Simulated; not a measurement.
# VN: the cost of one run

Method: DFT LDA+U (U = 7 eV, J = 0.9 eV on V d), plane waves, PAW.

## Step 1: The starting structure

It takes space group P6_3/mmc (No. 194, hexagonal). The conventional cell has a = 3.284 Å, b = 3.284 Å, c = 4.577 Å, α = 90.00°, β = 90.00°, γ = 120.00°. V (site symmetry -3m) has 6 N at 2.21 Å and 2 V at 2.29 Å in its first shell of neighbours. Around N (site symmetry -6m2) lie 6 V at 2.21 Å.

Coordinates:

```
CELL_PARAMETERS angstrom
3.28402 0.00000 0.00000
-1.64201 2.84405 0.00000
0.00000 0.00000 4.57713
ATOMIC_POSITIONS crystal
V 0.00000 0.00000 0.00000
V 0.00000 0.00000 0.50000
N 0.33333 0.66667 0.25000
N 0.66667 0.33333 0.75000
```

An earlier series on this cell reached its lowest free state from «ferromagnetic start, free, natural orbitals of the symmetric run filled by rank», perhaps among other starts.

## Step 2: Total moment locked, 1.00 μB per cell

Contents of input.yaml:

```yaml
crystal:
  lattice:
    - [3.2840248, 0.0, 0.0]
    - [-1.6420124, 2.8440489, 0.0]
    - [0.0, 0.0, 4.57712658]
  atoms:
    - { symbol: V, position: [0.0, 0.0, 0.0], spin: 0.5 }
    - { symbol: V, position: [0.0, 0.0, 0.5], spin: 0.5 }
    - { symbol: "N", position: [0.3333333333, 0.6666666667, 0.25] }
    - { symbol: "N", position: [0.6666666667, 0.3333333333, 0.75] }
basis:
  ecutwfc: 420
  ecutrho_ratio: 4
kpoints:
  mp_grid: { grid: [7, 7, 4] }
hamiltonian:
  xc: lda
  hubbard:
    sites:
      - { site: 0, l: d, u: 7.0, j: 0.9 }
      - { site: 1, l: d, u: 7.0, j: 0.9 }
scf:
  occupations: { method: gaussian, width: 0.05 }
  lower_state_search: "off"
  max_iter: 150
output:
  forces: true
  stress: true
  eigenvalues: true
  populations: true
  hubbard: { sites: [{ site: 0, l: d }, { site: 1, l: d }] }
magnetization:
  spin_polarized: true
  initial_magnetization: 1.0
  spin_locking: { lock_magnetization: hard }
```


Run with:

```sh
> dft run input.yaml --threads 2 --pin off --max-ram 3072MiB --backend cpu --events-out ev --progress --plain --runs-dir out
```

**Question.** How long does this run take on 2 threads of Intel Xeon Platinum 8259CL at 2.50GHz (Skylake/Cascade Lake), shared host, and how much memory does it need?

About 3.5 s, with a peak of 0.41 GiB.
